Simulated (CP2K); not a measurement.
**C4H6B+ (SMILES BC[c+]1cc1) at AM1**

What is the energy change on altering one bond length of C4H6B+ at AM1? 

The calculation is run with CP2K 2026.2.

2 further runs of the same task are left out: 2 set aside as unsound or not needed.

## Step 1: The structure to begin with

C4H6B+: 11 atoms, total charge +1, spin state singlet. SMILES: `BC[c+]1cc1`. The coordinates come from a GFN2-xTB relaxation. This is one conformer, not always the lowest.

Bond lengths: B1–C2 1.609 Å, C2–C3 1.412 Å, C3–C4 1.401 Å, C3–C5 1.401 Å, C4–C5 1.358 Å, B1–H6 1.161 Å, B1–H7 1.163 Å, C2–H8 1.096 Å, C2–H9 1.091 Å, C4–H10 1.068 Å, C5–H11 1.068 Å. Some angles: B1–C2–C3 111.0°, C2–C3–C4 150.8°, C2–C3–C5 151.0°, C4–C3–C5 58.0°, C3–C4–C5 61.0°, C3–C5–C4 61.0°, B1–C2–H8 101.1°, B1–C2–H9 109.7°, C3–C2–H8 112.0°, C3–C2–H9 112.7°.

## Step 2: A single-point energy at AM1

calc.inp reads:

```
&GLOBAL
    PROJECT calc
    RUN_TYPE ENERGY
    PRINT_LEVEL MEDIUM
&END GLOBAL

&FORCE_EVAL
    METHOD QS
    &DFT
        CHARGE 1
        # Quickstep
        &QS
            METHOD AM1
            EPS_DEFAULT 1.0E-10
            &SE
                &COULOMB
                    CUTOFF [angstrom] 50
                    RC_RANGE [angstrom] 0
                &END COULOMB
                &EXCHANGE
                    CUTOFF [angstrom] 50
                    RC_RANGE [angstrom] 0
                &END EXCHANGE
            &END SE
        &END QS
        # cluster boundary conditions
        &POISSON
            PERIODIC NONE
            POISSON_SOLVER ANALYTIC
        &END POISSON
        # self-consistent field
        &SCF
            SCF_GUESS ATOMIC
            EPS_SCF 1.0E-06
            MAX_SCF 100
            ADDED_MOS 2
            &DIAGONALIZATION
                ALGORITHM STANDARD
            &END DIAGONALIZATION
            &MIXING
                METHOD DIRECT_P_MIXING
                ALPHA 0.4
            &END MIXING
        &END SCF
        # extra output
        &PRINT
            &MOMENTS
                PERIODIC F
                REFERENCE COM
                MAX_MOMENT 1
            &END MOMENTS
            &MO ON
                ENERGIES T
                OCCUPATION_NUMBERS T
                NDIGITS 6
                &EACH
                    QS_SCF 0
                &END EACH
                ADD_LAST NUMERIC
            &END MO
            &HIRSHFELD OFF
            &END HIRSHFELD
        &END PRINT
    &END DFT
    &SUBSYS
        # vacuum box
        &CELL
            ABC 20.8 18.8 20
            PERIODIC NONE
        &END CELL
        &COORD
            B     -1.734280     0.239750     0.518020
            C     -0.264540    -0.255030     0.946730
            C      0.649460    -0.108470    -0.118870
            C      1.624950     0.631570    -0.799960
            C      1.169870    -0.522060    -1.352290
            H     -2.507490     0.340400     1.378750
            H     -1.996490     0.456020    -0.594700
            H     -0.457390    -1.308200     1.180800
            H      0.052030     0.271420     1.847880
            H      2.267410     1.482560    -0.853510
            H      1.196490    -1.227960    -2.152850
        &END COORD
        &TOPOLOGY
            &CENTER_COORDINATES
            &END CENTER_COORDINATES
        &END TOPOLOGY
    &END SUBSYS
&END FORCE_EVAL
```

On the command line:

```
$ OMP_NUM_THREADS=1 cp2k.psmp -i calc.inp > calc.out 2>&1
```

The program printed:

```text
CP2K| version string:                                       CP2K version 2026.2
[...]
 GLOBAL| Method name                                                        CP2K
[...]
 GLOBAL| Run type                                                         ENERGY
[...]
                             - Atoms:                                         11
[...]
                             - Spherical basis functions:                     26
[...]
 Number of electrons:                                                         24
[...]
     1 P_Mix/Diag. 0.40E+00    0.0     0.77389808       -15.8891405193 -1.59E+01
[...]
    15 DIIS/Diag.  0.21E-06    0.0     0.00000059       -23.9775342753 -9.47E-11
  *** SCF run converged in    15 steps ***
  Core-core repulsion energy [eV]:                           1631.06683651682010
  Core Hamiltonian energy [eV]:                              -972.27970664152963
  Two-electron integral energy [eV]:                        -2622.49803795098524
  Electronic energy [eV]:                                   -2283.52872561702225
  Total energy [eV]:                                         -652.46188910020214
  Atomic reference energy [eV]:                               664.44161450484489
  Heat of formation [kcal/mol]:                               276.25905259473183
[...]
 SE_DIPOLE| Moment [Debye]         -1.80728537       0.11834088       1.23172325
 SE_DIPOLE| Derivative [a.u.]       0.00000000       0.00000000       0.00000000
 ENERGY| Total FORCE_EVAL ( QS ) energy [hartree]            -23.977534275346983
[...]
```

Run time: 0.46 s. Hardware: 1 thread of Arm Neoverse N1, shared host; peak memory 0.14 GiB.

## Step 3: The distorted shape, same level

mol.inp reads:

```
&GLOBAL
 PROJECT_NAME mol
 RUN_TYPE ENERGY
 PRINT_LEVEL MEDIUM
&END GLOBAL
&FORCE_EVAL
 METHOD QS
 &DFT
  CHARGE 1
  &QS
   METHOD AM1
   EPS_DEFAULT 1.0E-10
   &SE
    &COULOMB
     CUTOFF [angstrom] 50
     RC_RANGE [angstrom] 0
    &END COULOMB
    &EXCHANGE
     CUTOFF [angstrom] 50
     RC_RANGE [angstrom] 0
    &END EXCHANGE
   &END SE
  &END QS
  &POISSON
   PERIODIC NONE
   POISSON_SOLVER ANALYTIC
  &END POISSON
  &SCF
   SCF_GUESS ATOMIC
   EPS_SCF 1.0E-06
   MAX_SCF 100
   ADDED_MOS 2
   &DIAGONALIZATION
    ALGORITHM STANDARD
   &END DIAGONALIZATION
   &MIXING
    METHOD DIRECT_P_MIXING
    ALPHA 0.4
   &END MIXING
  &END SCF
  &PRINT
   &MOMENTS
    PERIODIC F
    REFERENCE COM
    MAX_MOMENT 1
   &END MOMENTS
   &MO ON
    ENERGIES T
    OCCUPATION_NUMBERS T
    NDIGITS 6
    &EACH
     QS_SCF 0
    &END EACH
    ADD_LAST NUMERIC
   &END MO
   &HIRSHFELD OFF
   &END HIRSHFELD
  &END PRINT
 &END DFT
 &SUBSYS
  &CELL
   ABC 20.8 18.7 20
   PERIODIC NONE
  &END CELL
  &COORD
   B     -1.753560     0.134460     0.541421
   C     -0.283820    -0.360320     0.970131
   C      0.630180    -0.213760    -0.095469
   C      1.605670     0.526280    -0.776559
   C      1.150590    -0.627350    -1.328889
   H     -2.526770     0.235110     1.402151
   H     -2.015770     0.350730    -0.571299
   H     -0.457390    -1.308200     1.180800
   H      0.032750     0.166130     1.871281
   H      2.248130     1.377270    -0.830109
   H      1.177210    -1.333250    -2.129449
  &END COORD
  &TOPOLOGY
   &CENTER_COORDINATES
   &END CENTER_COORDINATES
  &END TOPOLOGY
 &END SUBSYS
&END FORCE_EVAL
```

On the command line:

```
$ OMP_NUM_THREADS=1 cp2k.psmp -i mol.inp -o mol.out
```

The program printed:

```text
CP2K| version string:                                       CP2K version 2026.2
[...]
 GLOBAL| Method name                                                        CP2K
[...]
 GLOBAL| Run type                                                         ENERGY
[...]
                             - Atoms:                                         11
[...]
                             - Spherical basis functions:                     26
[...]
 Number of electrons:                                                         24
[...]
     1 P_Mix/Diag. 0.40E+00    0.0     0.77023071       -15.8301619203 -1.58E+01
[...]
    15 DIIS/Diag.  0.21E-06    0.0     0.00000060       -23.9639057759 -9.06E-11
  *** SCF run converged in    15 steps ***
  Core-core repulsion energy [eV]:                           1636.76076502186561
  Core Hamiltonian energy [eV]:                              -972.78931630344687
  Two-electron integral energy [eV]:                        -2632.12497497648565
  Electronic energy [eV]:                                   -2288.85180379168969
  Total energy [eV]:                                         -652.09103876982397
  Atomic reference energy [eV]:                               664.44161450484489
  Heat of formation [kcal/mol]:                               284.81106505446724
[...]
 SE_DIPOLE| Moment [Debye]         -1.82113618      -0.01095211       1.29225353
 SE_DIPOLE| Derivative [a.u.]       0.00000000       0.00000000       0.00000000
 ENERGY| Total FORCE_EVAL ( QS ) energy [hartree]            -23.963905775880249
[...]
```

It took 0.44 s on 1 thread of Arm Neoverse N1, shared host; peak memory 0.14 GiB.

## Step 4: Results

Level: AM1.

| quantity | value |
| --- | --- |
| first shape: total energy | -23.97753 Eh |
| first shape: HOMO energy | -16.16 eV |
| first shape: LUMO energy | -6.18 eV |
| first shape: HOMO–LUMO gap | 9.98 eV |
| first shape: heat of formation | 276.3 kcal/mol |
| distorted shape: total energy | -23.96391 Eh |
| distorted shape: HOMO energy | -16.19 eV |
| distorted shape: LUMO energy | -6.20 eV |
| distorted shape: HOMO–LUMO gap | 9.98 eV |
| distorted shape: heat of formation | 284.8 kcal/mol |
| energy change with the C2–H8 bond shortened from 1.096 to 0.986 Å | 0.371 eV |

**Reading.** With the C2–H8 bond shortened from 1.096 to 0.986 Å the energy rises by 0.37 eV (35.8 kJ/mol). The first shape isn't relaxed at this level, so the change isn't measured from a minimum.
